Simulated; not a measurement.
# GaH3 (SMILES [H][Ga]([H])[H]): levels of theory compared

Aim: a comparison of 6 runs (B2PLYP/STO-3G, B3LYP/STO-3G, BHLYP/STO-3G, BLYP/STO-3G, CAM-B3LYP/STO-3G, HSE06/STO-3G) of GaH3. 

The calculation is run with an electronic-structure code.

81 further runs of the same task are left out: 49 that didn't finish, 32 set aside as unsound or not needed.

### Step 1. Starting point

GaH3: 4 atoms, total charge 0, spin state singlet. SMILES: `[H][Ga]([H])[H]`. The H3–Ga1 distance was set to 3.916 Å, away from the relaxed value. At this shape a bond of the SMILES string is far longer than usual.

Bond lengths: Ga1–H2 1.567 Å, Ga1–H4 1.566 Å. Angles: H2–Ga1–H4 120.0°.

### Step 2. The energy at B2PLYP/STO-3G (run 1)

Input file molecule.yaml:

```yaml
basis:
  gaussian: {orbitals: STO-3G}
crystal:
  periodic: [false, false, false]
  atoms:
    - {symbol: Ga, position_ang: [1.136344, -2.056390, 0.031130]}
    - {symbol: H, position_ang: [2.702594, -2.085590, 0.043220]}
    - {symbol: H, position_ang: [-0.757820, 1.371010, -0.018620]}
    - {symbol: H, position_ang: [0.328394, -3.398380, 0.033820]}
correlation: {frozen_orbitals: {Ga: 9, H: 0}}
hamiltonian: {xc: {name: B2PLYP}}
accuracy: high
```

The run is started by

```console
$ dft run molecule.yaml --threads 1 --pin off --max-ram 2610MiB --events-out events.jsonl --progress --plain --runs-dir runs
```

Output:

```text
Warning: RAYON_NUM_THREADS=1 ignored (pool sized by the plan → 1); use --threads N
Functional definition: B2PLYP
  name "B2PLYP"
  parameter a = 0.53
  parameter c = 0.27
  exchange = (1 - a)*b88_x + a*exact_x
  correlation = (1 - c)*lyp_c + c*(mp2_os + mp2_ss)
251 factors; integrals over basis functions are off by at most 3.9e-8 eV
mean field evaluation 1: about -51595.9137 eV, gradient 2.1e2 eV
mean field evaluation 2: about -51595.9376 eV, gradient 2.1e2 eV
mean field evaluation 4: about -51755.9353 eV, gradient 5.7e1 eV
mean field evaluation 8: about -51781.3037 eV, gradient 2.4e1 eV
mean field evaluation 16: about -51791.2507 eV, gradient 2.7e0 eV
mean field evaluation 32: about -51790.7526 eV, gradient 7.4e0 eV
mean field evaluation 64: about -51791.3064 eV, gradient 3.1e-1 eV
mean field evaluation 96: about -51723.4401 eV, gradient 8.2e1 eV
mean field evaluation 128: about -51748.4544 eV, gradient 6.0e1 eV
mean field -51791.30808922 eV, -1903.2954668695 hartree, gradient 2.7e-8 eV, S^2 0.000000; 8 other end points of the search recorded, 0 dependent functions left out; unrestricted orbitals would lower it
9 core orbitals not correlated: weight in the atoms' cores, before any rotation towards them, 1.000 or more for the frozen orbitals, at most 0.000 for the correlated occupied ones
reference -51791.30810802 eV, -1903.2954675601 hartree; 8, 8 occupied and 4, 4 virtual orbitals, 251 factors
second order -12.32084375 eV of doubles, -0.00000000 eV of singles
Total energy: -51794.63473583 eV, -1903.4177188773 hartree
```

It took 3.9 s on 1 thread of Arm Neoverse V1, shared host.

### Step 3. The energy at B3LYP/STO-3G (run 2)

Input file job.yaml:

```yaml
crystal:
  periodic: [false, false, false]
  atoms:
    - {symbol: Ga, position_ang: [1.136344, -2.056390, 0.031130]}
    - {symbol: H, position_ang: [2.702594, -2.085590, 0.043220]}
    - {symbol: H, position_ang: [-0.757820, 1.371010, -0.018620]}
    - {symbol: H, position_ang: [0.328394, -3.398380, 0.033820]}
basis:
  gaussian:
    orbitals: STO-3G
hamiltonian:
  xc: {name: B3LYP}
accuracy: high
```

The run is started by

```console
$ dft run job.yaml --threads 1 --pin off --max-ram 2610MiB --events-out events.jsonl --progress --plain --runs-dir runs
```

Output:

```text
Warning: RAYON_NUM_THREADS=1 ignored (pool sized by the plan → 1); use --threads N
Functional definition: B3LYP
  name "B3LYP"
  parameter a0 = 0.2
  parameter ax = 0.72
  parameter ac = 0.81
  exchange = (1 - a0 - ax)*slater_x + ax*b88_x + a0*exact_x
  correlation = (1 - ac)*vwn_rpa_c + ac*lyp_c
251 factors; integrals over basis functions are off by at most 3.9e-8 eV
mean field evaluation 1: about -51269.4213 eV, gradient 3.4e2 eV
mean field evaluation 2: about -51754.9243 eV, gradient 6.4e1 eV
mean field evaluation 4: about -51298.7792 eV, gradient 3.5e2 eV
mean field evaluation 8: about -51781.8160 eV, gradient 4.5e1 eV
mean field evaluation 16: about -51802.7253 eV, gradient 8.2e0 eV
mean field evaluation 32: about -51802.8855 eV, gradient 6.2e-1 eV
mean field evaluation 64: about -51801.8298 eV, gradient 1.1e1 eV
mean field -51802.92302856 eV, -1903.7223080172 hartree, gradient 1.1e-8 eV, S^2 0.000000; 6 other end points of the search recorded, 0 dependent functions left out
reference -51802.92305771 eV, -1903.7223090884 hartree; 17, 17 occupied and 4, 4 virtual orbitals, 251 factors
Total energy: -51802.92305771 eV, -1903.7223090884 hartree
```

Wall time 1.9 s (1 thread of Arm Neoverse V1, shared host).

Runs 3 to 5 aren't shown in full; the table further down has their settings and results.

### Step 4. A single-point energy at HSE06/STO-3G (run 6)

Input file run.yaml:

```yaml
crystal:
  periodic: [false, false, false]
  atoms:
    - symbol: Ga
      position_ang: [1.136344, -2.056390, 0.031130]
    - symbol: H
      position_ang: [2.702594, -2.085590, 0.043220]
    - symbol: H
      position_ang: [-0.757820, 1.371010, -0.018620]
    - symbol: H
      position_ang: [0.328394, -3.398380, 0.033820]
basis:
  gaussian: {orbitals: STO-3G}
hamiltonian: {xc: hse06}
accuracy: high
```

The run is started by

```console
$ dft run run.yaml --threads 1 --pin off --max-ram 2610MiB --events-out events.jsonl --progress --plain --runs-dir runs
```

Output:

```text
Warning: RAYON_NUM_THREADS=1 ignored (pool sized by the plan → 1); use --threads N
Functional definition: HSE06
  name "HSE06"
  parameter a = 0.25
  parameter omega = 0.11/bohr
  exchange = pbe_x - a*pbe_x_sr(omega) + a*exact_x_sr(omega)
  correlation = pbe_c
251 factors; integrals over basis functions are off by at most 3.9e-8 eV
49 factors; integrals over basis functions are off by at most 9.0e-10 eV
mean field evaluation 1: about -51287.7552 eV, gradient 3.6e2 eV
mean field evaluation 2: about -51750.5257 eV, gradient 6.3e1 eV
mean field evaluation 4: about -51298.1373 eV, gradient 3.5e2 eV
mean field evaluation 8: about -51776.9485 eV, gradient 4.3e1 eV
mean field evaluation 16: about -51796.6335 eV, gradient 2.0e0 eV
mean field evaluation 32: about -51796.6542 eV, gradient 1.6e-8 eV
mean field evaluation 64: about -51795.3147 eV, gradient 1.8e1 eV
mean field -51796.65423828 eV, -1903.4919342237 hartree, gradient 9.9e-8 eV, S^2 0.000000; 6 other end points of the search recorded, 0 dependent functions left out
reference -51796.65424031 eV, -1903.4919342981 hartree; 17, 17 occupied and 4, 4 virtual orbitals, 251 factors
Total energy: -51796.65424031 eV, -1903.4919342981 hartree
```

Wall time 3 s (1 thread of Arm Neoverse V1, shared host).

### Step 5. The series

```tsv
run	level	frozen core orbitals	energy (Eh)	wall time
1	B2PLYP/STO-3G	9	-1903.417719	3.9 s
2	B3LYP/STO-3G	–	-1903.722309	1.9 s
3	BHLYP/STO-3G	–	-1903.707090	2.2 s
4	BLYP/STO-3G	–	-1903.689932	2.8 s
5	CAM-B3LYP/STO-3G	–	-1903.730264	3.6 s
6	HSE06/STO-3G	–	-1903.491934	3 s
```

### Step 6. Results

| quantity | value |
| --- | --- |
| run 6: total energy | -1903.49193 Eh |

Totals of different functionals can't be ranked against each other. In run 1 the log says that unrestricted orbitals would lower the reference, so the values rest on an unstable closed-shell determinant (other closed-shell runs at this shape may share the fault). In runs 1, 2, 3, 4, 5, 6 the basis is minimal, so the values are rough. All runs together took 17 s, the longest 3.9 s.
